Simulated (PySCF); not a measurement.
# CH5B2FOS: electronic excitations at several levels of theory

Aim: compute the electronic excitations of CH5B2FOS (`BOBSCF`) at several levels, and see how far they spread and what each costs.

Computed with PySCF 2.14.0, with density-fitted response routines of our own, on a single molecule in the gas phase. Atoms count from 0, in the outputs and in this text.

## 1. The starting structure

11 atoms, charge 0, multiplicity 1; geometry from: GFN2-xTB. The atoms were then displaced at random by about 0.01 Å, so the start is not that level's minimum.

Bonds of the start (Å): B0–O1 1.33, O1–B2 1.31, B2–S3 1.79, S3–C4 1.86, C4–F5 1.37, B0–H6 1.18, B0–H7 1.16, B2–H8 1.18, C4–H9 1.08, C4–H10 1.08.

## 2. Optimising the geometry at PBE0-D3(BJ)/def2-SVP

Job settings and geometry (Å):

```
{"job": {"xc": "PBE0", "basis": "def2-SVP", "d3": "d3bj", "grid": 1, "shake": 0.01, "kind": "geom"}, "charge": 0, "multiplicity": 1}
B      2.881820     0.019280     0.585920
O      1.574040     0.225200     0.443120
B      0.281040     0.360250     0.289650
S     -0.687350    -1.086960    -0.142740
C     -2.390750    -0.357740    -0.054400
F     -2.670490     0.104600     1.207310
H      3.569200     0.157290    -0.359980
H      3.309930    -0.208860     1.640970
H     -0.243370     1.401100     0.451040
H     -3.111510    -1.135550    -0.279050
H     -2.474460     0.495550    -0.717660
```

The run is started by

```console
OMP_NUM_THREADS=1 python probes_run.py task.json out
```

This one command runs all jobs of the session in turn.

The program printed:

```text
step   0  E = -663.39464908  max force = 0.023794
step   1  E = -663.39891257  max force = 0.005870
step   2  E = -663.39938568  max force = 0.002513
step   3  E = -663.39947917  max force = 0.002029
step   4  E = -663.39961548  max force = 0.001051
step   5  E = -663.39965407  max force = 0.000477
step   6  E = -663.39969126  max force = 0.000580
step   7  E = -663.39969987  max force = 0.000648
step   8  E = -663.39970391  max force = 0.000197
optimisation converged
```

Run time: 39 s. Hardware: 1 thread of Arm Neoverse V2, shared host; peak memory 0.45 GiB.

Step by step:

```
step  energy from step 0 (eV)  largest force component (eV/Å)
   0                   0.0000                          1.2235
   1                  -0.1160                          0.3018
   2                  -0.1289                          0.1292
   3                  -0.1314                          0.1043
   4                  -0.1351                          0.0540
   5                  -0.1362                          0.0245
   6                  -0.1372                          0.0298
   7                  -0.1374                          0.0333
   8                  -0.1375                          0.0101
```

Distances of close pairs at the start and the end, largest changes first:

```
  bond  before (Å)  after (Å)  change (Å)
 B0–H7       1.161      1.210      +0.049
 S3–C4       1.855      1.815      -0.041
 B0–H6       1.177      1.210      +0.033
 B2–H8       1.177      1.208      +0.031
 O1–B2       1.309      1.335      +0.026
 C4–H9       1.084      1.101      +0.017
C4–H10       1.084      1.101      +0.017
 C4–F5       1.373      1.358      -0.015
```

The next job starts from the end point, and lists it.

```
                         at the end point                value
  point group (found at 0.08 Å tolerance)                   C1
rotational constants (GHz, main isotopes)  8.556, 1.236, 1.144
                        dipole moment (D)                 1.51
```

## 3. TDDFT and polarisability: LDA/def2-SVPD

Job settings and geometry (Å):

```
{"job": {"kind": "uv", "xc": "LDA", "basis": "def2-SVPD", "ip": true}, "charge": 0, "multiplicity": 1}
B      2.916890     0.020510     0.384196
O      1.595283     0.202902     0.321952
B      0.269074     0.353061     0.276593
S     -0.774672    -1.102293     0.028331
C     -2.412518    -0.329876     0.143782
F     -2.746028    -0.024521     1.423824
H      3.557069     0.073683    -0.641319
H      3.423146    -0.189727     1.462824
H     -0.229608     1.447578     0.383506
H     -3.128296    -1.063579    -0.258703
H     -2.432209     0.586868    -0.464845
```

Method: TDDFT LDA/def2-SVPD, vertical, gas phase, core orbitals frozen in the response.

The program printed:

```text
coarse grid: 10160 points
cycle   1  E = -660.1970225289  dE =  4.827e-01  |g| = 6.939e-01  |ddm| = 4.889e+00
cycle   2  E = -659.6372829415  dE =  5.597e-01  |g| = 1.799e+00  |ddm| = 1.861e+00
cycle   3  E = -660.2829157469  dE = -6.456e-01  |g| = 1.839e-01  |ddm| = 1.330e+00
cycle   4  E = -660.2889220736  dE = -6.006e-03  |g| = 1.074e-01  |ddm| = 3.304e-01
cycle   5  E = -660.2907854381  dE = -1.863e-03  |g| = 2.891e-02  |ddm| = 1.001e-01
cycle   6  E = -660.2909477429  dE = -1.623e-04  |g| = 7.852e-03  |ddm| = 4.775e-02
cycle   7  E = -660.2909627964  dE = -1.505e-05  |g| = 2.154e-03  |ddm| = 1.380e-02
cycle   8  E = -660.2909643116  dE = -1.515e-06  |g| = 5.966e-04  |ddm| = 3.918e-03
final grid: 95048 points
cycle   9  E = -660.3787845653  dE = -4.081e-05  |g| = 4.566e-03  |ddm| = 1.046e-01
cycle  10  E = -660.3787729380  dE =  1.163e-05  |g| = 9.148e-03  |ddm| = 1.191e-02
cycle  11  E = -660.3787885648  dE = -1.563e-05  |g| = 1.016e-03  |ddm| = 7.530e-03
cycle  12  E = -660.3787887240  dE = -1.592e-07  |g| = 5.168e-04  |ddm| = 1.226e-03
cycle  13  E = -660.3787887739  dE = -4.991e-08  |g| = 1.103e-04  |ddm| = 5.778e-04
cycle  14  E = -660.3787887767  dE = -2.831e-09  |g| = 2.926e-05  |ddm| = 1.873e-04
cycle  15  E = -660.3787887769  dE = -2.007e-10  |g| = 1.158e-05  |ddm| = 5.406e-05
converged SCF energy = -660.3787887769

Static polarisability (au): isotropic 76.785, principal 57.921 63.260 109.174

Singlet excitations
state   eV       nm        f      main configurations
  1   4.6022    269.4   0.00065   H->L 0.99
  2   5.4597    227.1   0.02056   H-1->L 0.56, H->L+1 0.39
  3   5.6766    218.4   0.26051   H->L+1 0.51, H-1->L 0.38
  4   5.7764    214.6   0.01064   H-2->L 0.94
  5   5.9608    208.0   0.04219   H-1->L+1 0.89
  6   6.1887    200.3   0.00090   H->L+2 0.95
  7   6.4625    191.9   0.01048   H-2->L+1 0.58, H-3->L 0.32
  8   6.5034    190.6   0.05377   H-4->L 0.41, H-3->L 0.30, H-2->L+1 0.26
  9   6.6965    185.1   0.13778   H-4->L 0.55, H-3->L 0.31
 10   6.7863    182.7   0.05861   H->L+3 0.93

Triplet excitations (Tamm-Dancoff, eV): 4.4605 4.7461 5.2167 5.4184
Vertical ionisation energy (delta-SCF) = 9.6277 eV
Vertical electron affinity (delta-SCF) = -0.2718 eV
```

Wall time 77 s (1 thread of Arm Neoverse V2, shared host); peak memory 0.48 GiB.

Frontier orbitals and where they lie:

```
orbital     eV                      atoms
 HOMO−3  -8.62  F5 35 %, S3 23 %, C4 15 %
 HOMO−2  -7.86  B0 25 %, S3 18 %, O1 15 %
 HOMO−1  -7.60  S3 39 %, B2 18 %, O1 11 %
   HOMO  -6.80   S3 53 %, O1 13 %, B0 7 %
   LUMO  -2.25  B0 51 %, O1 23 %, H6 10 %
 LUMO+1  -1.84  B2 42 %, S3 20 %, O1 19 %
 LUMO+2  -0.76  S3 47 %, C4 20 %, B2 10 %
```

With each of the 10 states as a Gaussian band of 0.4 eV half-width at 1/e, the curve within the window shown has maxima at 218 nm (ε 13,000), 186 nm (ε 10,000) L/(mol cm). Beyond the last state computed it falls off for lack of states. The curve at chosen wavelengths:

| nm | ε (L/mol/cm) |
| --- | --- |
| 175 | 3809 |
| 180 | 7646 |
| 186 | 9999 |
| 191 | 8778 |
| 196 | 6775 |
| 202 | 6588 |
| 207 | 8708 |
| 213 | 11773 |
| 218 | 12687 |
| 223 | 11447 |
| 229 | 8159 |
| 234 | 5258 |
| 239 | 2998 |
| 245 | 1334 |
| 250 | 623 |
| 255 | 278 |
| 261 | 110 |
| 266 | 58 |
| 271 | 38 |
| 277 | 27 |
| 282 | 21 |
| 288 | 15 |
| 293 | 11 |
| 298 | 8 |
| 304 | 5 |
| 309 | 3 |

Further results of this job:

```
           property  computed
  dipole moment (D)      1.44
polarisability (Å³)     11.38
 HOMO–LUMO gap (eV)      4.54
      −ε(HOMO) (eV)      6.80
```

## 4. Ultraviolet spectrum: PBE/def2-SVPD

Settings changed since step 3:

```diff
@@ -1,2 +1,2 @@
-{"job": {"kind": "uv", "xc": "LDA", "basis": "def2-SVPD", "ip": true}, "charge": 0, "multiplicity": 1}
+{"job": {"kind": "uv", "xc": "PBE", "basis": "def2-SVPD", "ip": true}, "charge": 0, "multiplicity": 1}
 B      2.916890     0.020510     0.384196
```

With the program's defaults for keys left out, this is: TDDFT PBE/def2-SVPD, vertical, gas phase, core orbitals frozen in the response.

The program printed:

```text
coarse grid: 10160 points
cycle   1  E = -663.1616676321  dE =  4.931e-01  |g| = 7.087e-01  |ddm| = 4.987e+00
cycle   2  E = -662.6101860879  dE =  5.515e-01  |g| = 1.791e+00  |ddm| = 1.799e+00
cycle   3  E = -663.2501001348  dE = -6.399e-01  |g| = 1.844e-01  |ddm| = 1.312e+00
cycle   4  E = -663.2559937423  dE = -5.894e-03  |g| = 1.087e-01  |ddm| = 3.198e-01
cycle   5  E = -663.2579234451  dE = -1.930e-03  |g| = 2.659e-02  |ddm| = 1.007e-01
cycle   6  E = -663.2580637921  dE = -1.403e-04  |g| = 7.409e-03  |ddm| = 4.451e-02
cycle   7  E = -663.2580780997  dE = -1.431e-05  |g| = 1.871e-03  |ddm| = 1.376e-02
cycle   8  E = -663.2580792590  dE = -1.159e-06  |g| = 5.347e-04  |ddm| = 3.608e-03
final grid: 95048 points
cycle   9  E = -663.3659395633  dE = -3.188e-05  |g| = 1.505e-02  |ddm| = 1.264e-01
cycle  10  E = -663.3658093554  dE =  1.302e-04  |g| = 2.905e-02  |ddm| = 4.561e-02
cycle  11  E = -663.3659871495  dE = -1.778e-04  |g| = 3.396e-03  |ddm| = 2.916e-02
cycle  12  E = -663.3659898758  dE = -2.726e-06  |g| = 9.024e-04  |ddm| = 4.859e-03
cycle  13  E = -663.3659900924  dE = -2.165e-07  |g| = 1.285e-04  |ddm| = 1.469e-03
cycle  14  E = -663.3659900964  dE = -4.050e-09  |g| = 5.086e-05  |ddm| = 2.837e-04
cycle  15  E = -663.3659900971  dE = -7.077e-10  |g| = 1.674e-05  |ddm| = 9.979e-05
converged SCF energy = -663.3659900971

Static polarisability (au): isotropic 75.586, principal 57.358 62.602 106.799

Singlet excitations
state   eV       nm        f      main configurations
  1   4.7275    262.3   0.00059   H->L 0.99
  2   5.5976    221.5   0.03430   H->L+1 0.48, H-1->L 0.47
  3   5.7894    214.2   0.24806   H-1->L 0.48, H->L+1 0.43
  4   5.9231    209.3   0.00352   H-2->L 0.95
  5   6.0727    204.2   0.03681   H-1->L+1 0.84, H->L+2 0.08
  6   6.2016    199.9   0.00078   H->L+2 0.90, H-1->L+1 0.08
  7   6.5725    188.6   0.00871   H-3->L 0.47, H-2->L+1 0.42
  8   6.6272    187.1   0.08600   H-2->L+1 0.43, H-3->L 0.27, H-4->L 0.24
  9   6.6987    185.1   0.05641   H->L+3 0.99
 10   6.8207    181.8   0.11245   H-4->L 0.69, H-3->L 0.20

Triplet excitations (Tamm-Dancoff, eV): 4.5608 4.7782 5.3063 5.4853
Vertical ionisation energy (delta-SCF) = 9.4881 eV
Vertical electron affinity (delta-SCF) = -0.6099 eV
```

It took 1.7 min on 1 thread of Arm Neoverse V2, shared host; peak memory 0.64 GiB.

Key values: HOMO -6.68 eV, LUMO -2.00 eV; lowest singlet 4.73 eV.

## 5. Excited states and response: B3LYP/def2-SVPD

Settings changed since step 4:

```diff
@@ -1,2 +1,2 @@
-{"job": {"kind": "uv", "xc": "PBE", "basis": "def2-SVPD", "ip": true}, "charge": 0, "multiplicity": 1}
+{"job": {"kind": "uv", "xc": "B3LYP", "basis": "def2-SVPD", "ip": true}, "charge": 0, "multiplicity": 1}
 B      2.916890     0.020510     0.384196
```

Level: TDDFT B3LYP/def2-SVPD, vertical, gas phase, core orbitals frozen in the response.

The program printed:

```text
coarse grid: 10160 points
cycle   1  E = -663.6999504605  dE =  5.545e-01  |g| = 7.198e-01  |ddm| = 4.739e+00
cycle   2  E = -663.4525703864  dE =  2.474e-01  |g| = 1.352e+00  |ddm| = 1.533e+00
cycle   3  E = -663.7927692970  dE = -3.402e-01  |g| = 1.077e-01  |ddm| = 1.005e+00
cycle   4  E = -663.7946118267  dE = -1.843e-03  |g| = 6.420e-02  |ddm| = 1.852e-01
cycle   5  E = -663.7953821338  dE = -7.703e-04  |g| = 1.015e-02  |ddm| = 6.037e-02
cycle   6  E = -663.7953998263  dE = -1.769e-05  |g| = 3.711e-03  |ddm| = 1.689e-02
cycle   7  E = -663.7954032969  dE = -3.471e-06  |g| = 6.948e-04  |ddm| = 6.319e-03
final grid: 95048 points
cycle   8  E = -663.8809582155  dE = -3.364e-05  |g| = 4.548e-03  |ddm| = 1.117e-01
cycle   9  E = -663.8809535191  dE =  4.696e-06  |g| = 7.050e-03  |ddm| = 1.155e-02
cycle  10  E = -663.8809618978  dE = -8.379e-06  |g| = 3.662e-04  |ddm| = 5.209e-03
cycle  11  E = -663.8809619282  dE = -3.038e-08  |g| = 1.457e-04  |ddm| = 8.336e-04
cycle  12  E = -663.8809619318  dE = -3.559e-09  |g| = 6.848e-05  |ddm| = 1.898e-04
cycle  13  E = -663.8809619326  dE = -8.698e-10  |g| = 1.594e-05  |ddm| = 7.891e-05
converged SCF energy = -663.8809619326

Static polarisability (au): isotropic 71.765, principal 55.819 60.671 98.806

Singlet excitations
state   eV       nm        f      main configurations
  1   5.4351    228.1   0.00051   H->L 0.90, H-2->L 0.09
  2   6.0919    203.5   0.18067   H->L+1 0.92
  3   6.3818    194.3   0.00854   H-2->L 0.62, H->L+2 0.17, H-1->L+1 0.09
  4   6.4456    192.4   0.00326   H-1->L+1 0.61, H-2->L 0.14, H-1->L 0.11
  5   6.5250    190.0   0.00091   H->L+2 0.69, H-1->L+1 0.21
  6   6.7421    183.9   0.16699   H-1->L 0.84, H-2->L 0.08
  7   7.1051    174.5   0.07196   H->L+3 0.97
  8   7.3795    168.0   0.13091   H-2->L+1 0.84, H-1->L+2 0.12
  9   7.6392    162.3   0.00028   H->L+4 0.43, H-1->L+2 0.27, H-3->L+1 0.18
 10   7.6731    161.6   0.00407   H-3->L+1 0.50, H->L+4 0.40

Triplet excitations (Tamm-Dancoff, eV): 5.1263 5.1626 5.9478 6.0957
Vertical ionisation energy (delta-SCF) = 9.8061 eV
Vertical electron affinity (delta-SCF) = -0.6225 eV
```

Wall time 1.8 min (1 thread of Arm Neoverse V2, shared host); peak memory 0.78 GiB.

This run: HOMO -7.64 eV, LUMO -1.21 eV; lowest singlet 5.44 eV.

## 6. TDDFT and polarisability: PBE0/def2-SVPD

Settings changed since step 5:

```diff
@@ -1,2 +1,2 @@
-{"job": {"kind": "uv", "xc": "B3LYP", "basis": "def2-SVPD", "ip": true}, "charge": 0, "multiplicity": 1}
+{"job": {"kind": "uv", "xc": "PBE0", "basis": "def2-SVPD", "ip": true}, "charge": 0, "multiplicity": 1}
 B      2.916890     0.020510     0.384196
```

Method: TDDFT PBE0/def2-SVPD, vertical, gas phase, core orbitals frozen in the response.

The program printed:

```text
coarse grid: 10160 points
cycle   1  E = -663.2530740583  dE =  5.679e-01  |g| = 6.567e-01  |ddm| = 4.569e+00
cycle   2  E = -663.0997591998  dE =  1.533e-01  |g| = 1.120e+00  |ddm| = 1.370e+00
cycle   3  E = -663.3328413478  dE = -2.331e-01  |g| = 8.230e-02  |ddm| = 8.780e-01
cycle   4  E = -663.3338822261  dE = -1.041e-03  |g| = 4.981e-02  |ddm| = 1.458e-01
cycle   5  E = -663.3343653864  dE = -4.832e-04  |g| = 7.460e-03  |ddm| = 4.896e-02
cycle   6  E = -663.3343749139  dE = -9.527e-06  |g| = 2.640e-03  |ddm| = 1.174e-02
final grid: 95048 points
cycle   7  E = -663.4157594744  dE = -3.027e-05  |g| = 1.015e-02  |ddm| = 8.529e-02
cycle   8  E = -663.4157421803  dE =  1.729e-05  |g| = 1.365e-02  |ddm| = 3.026e-02
cycle   9  E = -663.4157838588  dE = -4.168e-05  |g| = 1.490e-03  |ddm| = 1.634e-02
cycle  10  E = -663.4157843759  dE = -5.170e-07  |g| = 3.250e-04  |ddm| = 2.200e-03
cycle  11  E = -663.4157844009  dE = -2.507e-08  |g| = 6.994e-05  |ddm| = 5.579e-04
cycle  12  E = -663.4157844023  dE = -1.365e-09  |g| = 2.393e-05  |ddm| = 1.575e-04
cycle  13  E = -663.4157844024  dE = -1.367e-10  |g| = 5.274e-06  |ddm| = 4.493e-05
converged SCF energy = -663.4157844024

Static polarisability (au): isotropic 70.906, principal 55.104 59.961 97.653

Singlet excitations
state   eV       nm        f      main configurations
  1   5.5894    221.8   0.00046   H->L 0.83, H-2->L 0.15
  2   6.2124    199.6   0.18659   H->L+1 0.91
  3   6.5133    190.4   0.01622   H-1->L+1 0.62, H->L+2 0.14, H-2->L 0.14
  4   6.5647    188.9   0.00178   H-2->L 0.51, H-1->L+1 0.22, H->L 0.10
  5   6.6871    185.4   0.00061   H->L+2 0.73, H-2->L 0.11
  6   6.9681    177.9   0.18022   H-1->L 0.86
  7   7.3477    168.7   0.07732   H->L+3 0.95
  8   7.5299    164.7   0.14568   H-2->L+1 0.83, H-1->L+2 0.11
  9   7.8262    158.4   0.00216   H-3->L+1 0.47, H-1->L+2 0.36
 10   7.8826    157.3   0.00844   H-3->L+1 0.45, H-1->L+2 0.28, H->L+4 0.15

Triplet excitations (Tamm-Dancoff, eV): 5.1590 5.2106 5.9591 6.1663
Vertical ionisation energy (delta-SCF) = 9.8297 eV
```

It took 78 s on 1 thread of Arm Neoverse V2, shared host; peak memory 0.78 GiB.

In short: HOMO -7.87 eV, LUMO -0.97 eV; lowest singlet 5.59 eV.

## 7. TDDFT and polarisability: BHandHLYP/def2-SVPD

Settings changed since step 6:

```diff
@@ -1,2 +1,2 @@
-{"job": {"kind": "uv", "xc": "PBE0", "basis": "def2-SVPD", "ip": true}, "charge": 0, "multiplicity": 1}
+{"job": {"kind": "uv", "xc": "BHandHLYP", "basis": "def2-SVPD", "ip": true}, "charge": 0, "multiplicity": 1}
 B      2.916890     0.020510     0.384196
```

With the program's defaults for keys left out, this is: TDDFT BHandHLYP/def2-SVPD, vertical, gas phase, core orbitals frozen in the response.

The program printed:

```text
coarse grid: 10160 points
cycle   1  E = -663.5725782491  dE =  6.598e-01  |g| = 6.891e-01  |ddm| = 4.357e+00
cycle   2  E = -663.5442029617  dE =  2.838e-02  |g| = 8.309e-01  |ddm| = 1.344e+00
cycle   3  E = -663.6693909498  dE = -1.252e-01  |g| = 5.915e-02  |ddm| = 7.094e-01
cycle   4  E = -663.6700071434  dE = -6.162e-04  |g| = 3.579e-02  |ddm| = 1.312e-01
cycle   5  E = -663.6703057928  dE = -2.986e-04  |g| = 5.672e-03  |ddm| = 4.545e-02
cycle   6  E = -663.6703121583  dE = -6.366e-06  |g| = 1.990e-03  |ddm| = 1.005e-02
final grid: 95048 points
cycle   7  E = -663.7255873032  dE = -1.509e-05  |g| = 1.596e-03  |ddm| = 6.625e-02
cycle   8  E = -663.7255875733  dE = -2.701e-07  |g| = 1.358e-03  |ddm| = 7.005e-03
cycle   9  E = -663.7255879949  dE = -4.215e-07  |g| = 1.742e-04  |ddm| = 1.931e-03
cycle  10  E = -663.7255880017  dE = -6.811e-09  |g| = 1.157e-04  |ddm| = 4.210e-04
cycle  11  E = -663.7255880045  dE = -2.871e-09  |g| = 2.010e-05  |ddm| = 1.470e-04
cycle  12  E = -663.7255880047  dE = -1.418e-10  |g| = 7.175e-06  |ddm| = 4.595e-05
converged SCF energy = -663.7255880047

Static polarisability (au): isotropic 67.528, principal 53.763 58.188 90.634

Singlet excitations
state   eV       nm        f      main configurations
  1   6.1188    202.6   0.00024   H->L 0.48, H-2->L 0.46
  2   6.6285    187.0   0.15896   H->L+1 0.80
  3   6.8033    182.2   0.03405   H->L+3 0.31, H->L+2 0.25, H->L+1 0.10
  4   6.9291    178.9   0.00886   H-1->L+1 0.80
  5   7.4493    166.4   0.00069   H->L 0.47, H-2->L 0.41
  6   7.6518    162.0   0.08917   H->L+2 0.44, H->L+3 0.42
  7   7.9802    155.4   0.27897   H-1->L 0.87
  8   8.2097    151.0   0.03431   H->L+4 0.31, H-1->L+3 0.22, H-1->L+2 0.15
  9   8.2801    149.7   0.06881   H->L+4 0.41, H-1->L+3 0.16, H-1->L+2 0.12
 10   8.5184    145.5   0.04545   H-2->L+1 0.56

Triplet excitations (Tamm-Dancoff, eV): 5.5957 5.6415 6.2276 6.4392
Vertical ionisation energy (delta-SCF) = 9.9359 eV
```

Wall time 70 s (1 thread of Arm Neoverse V2, shared host); peak memory 0.78 GiB.

This run: HOMO -8.94 eV, LUMO 0.02 eV; lowest singlet 6.12 eV.

## 8. TDDFT and polarisability: CAM-B3LYP/def2-SVPD

Settings changed since step 7:

```diff
@@ -1,2 +1,2 @@
-{"job": {"kind": "uv", "xc": "BHandHLYP", "basis": "def2-SVPD", "ip": true}, "charge": 0, "multiplicity": 1}
+{"job": {"kind": "uv", "xc": "CAM-B3LYP", "basis": "def2-SVPD", "ip": true}, "charge": 0, "multiplicity": 1}
 B      2.916890     0.020510     0.384196
```

Level: TDDFT CAM-B3LYP/def2-SVPD, vertical, gas phase, core orbitals frozen in the response.

The program printed:

```text
coarse grid: 10160 points
cycle   1  E = -663.5610463926  dE =  6.650e-01  |g| = 7.407e-01  |ddm| = 4.411e+00
cycle   2  E = -663.4863660510  dE =  7.468e-02  |g| = 1.023e+00  |ddm| = 1.457e+00
cycle   3  E = -663.6707708265  dE = -1.844e-01  |g| = 6.503e-02  |ddm| = 7.860e-01
cycle   4  E = -663.6715037487  dE = -7.329e-04  |g| = 4.119e-02  |ddm| = 1.405e-01
cycle   5  E = -663.6718885260  dE = -3.848e-04  |g| = 7.898e-03  |ddm| = 5.195e-02
cycle   6  E = -663.6718998988  dE = -1.137e-05  |g| = 3.322e-03  |ddm| = 1.294e-02
cycle   7  E = -663.6719022321  dE = -2.333e-06  |g| = 5.194e-04  |ddm| = 5.013e-03
final grid: 95048 points
cycle   8  E = -663.7579869931  dE = -2.536e-05  |g| = 3.590e-03  |ddm| = 6.490e-02
cycle   9  E = -663.7579860818  dE =  9.113e-07  |g| = 4.467e-03  |ddm| = 8.825e-03
cycle  10  E = -663.7579891747  dE = -3.093e-06  |g| = 1.673e-04  |ddm| = 2.884e-03
cycle  11  E = -663.7579891828  dE = -8.053e-09  |g| = 6.854e-05  |ddm| = 4.825e-04
cycle  12  E = -663.7579891841  dE = -1.286e-09  |g| = 2.310e-05  |ddm| = 1.597e-04
cycle  13  E = -663.7579891842  dE = -1.500e-10  |g| = 6.945e-06  |ddm| = 4.272e-05
converged SCF energy = -663.7579891842

Static polarisability (au): isotropic 69.925, principal 55.152 59.763 94.860

Singlet excitations
state   eV       nm        f      main configurations
  1   5.8189    213.1   0.00023   H->L 0.52, H-2->L 0.43
  2   6.3627    194.9   0.17740   H->L+1 0.85
  3   6.6097    187.6   0.02936   H-1->L+1 0.33, H->L+2 0.19, H->L+3 0.18
  4   6.6890    185.4   0.00169   H-1->L+1 0.52, H->L+3 0.15, H->L+2 0.14
  5   7.2397    171.3   0.00061   H-2->L 0.44, H->L 0.43
  6   7.4613    166.2   0.08599   H->L+3 0.47, H->L+2 0.38
  7   7.6740    161.6   0.26488   H-1->L 0.86
  8   7.9494    156.0   0.09780   H-1->L+3 0.30, H-1->L+2 0.27, H-2->L+1 0.15
  9   8.0579    153.9   0.02783   H->L+4 0.64, H->L+5 0.08
 10   8.1516    152.1   0.02666   H-3->L+1 0.60, H-2->L+1 0.23

Triplet excitations (Tamm-Dancoff, eV): 5.3300 5.3923 6.0812 6.2256
Vertical ionisation energy (delta-SCF) = 10.0246 eV
```

Run time: 83 s. Hardware: 1 thread of Arm Neoverse V2, shared host; peak memory 0.88 GiB.

Key values: HOMO -9.18 eV, LUMO 0.08 eV; lowest singlet 5.82 eV.

(Continued in part 2 of 2.)
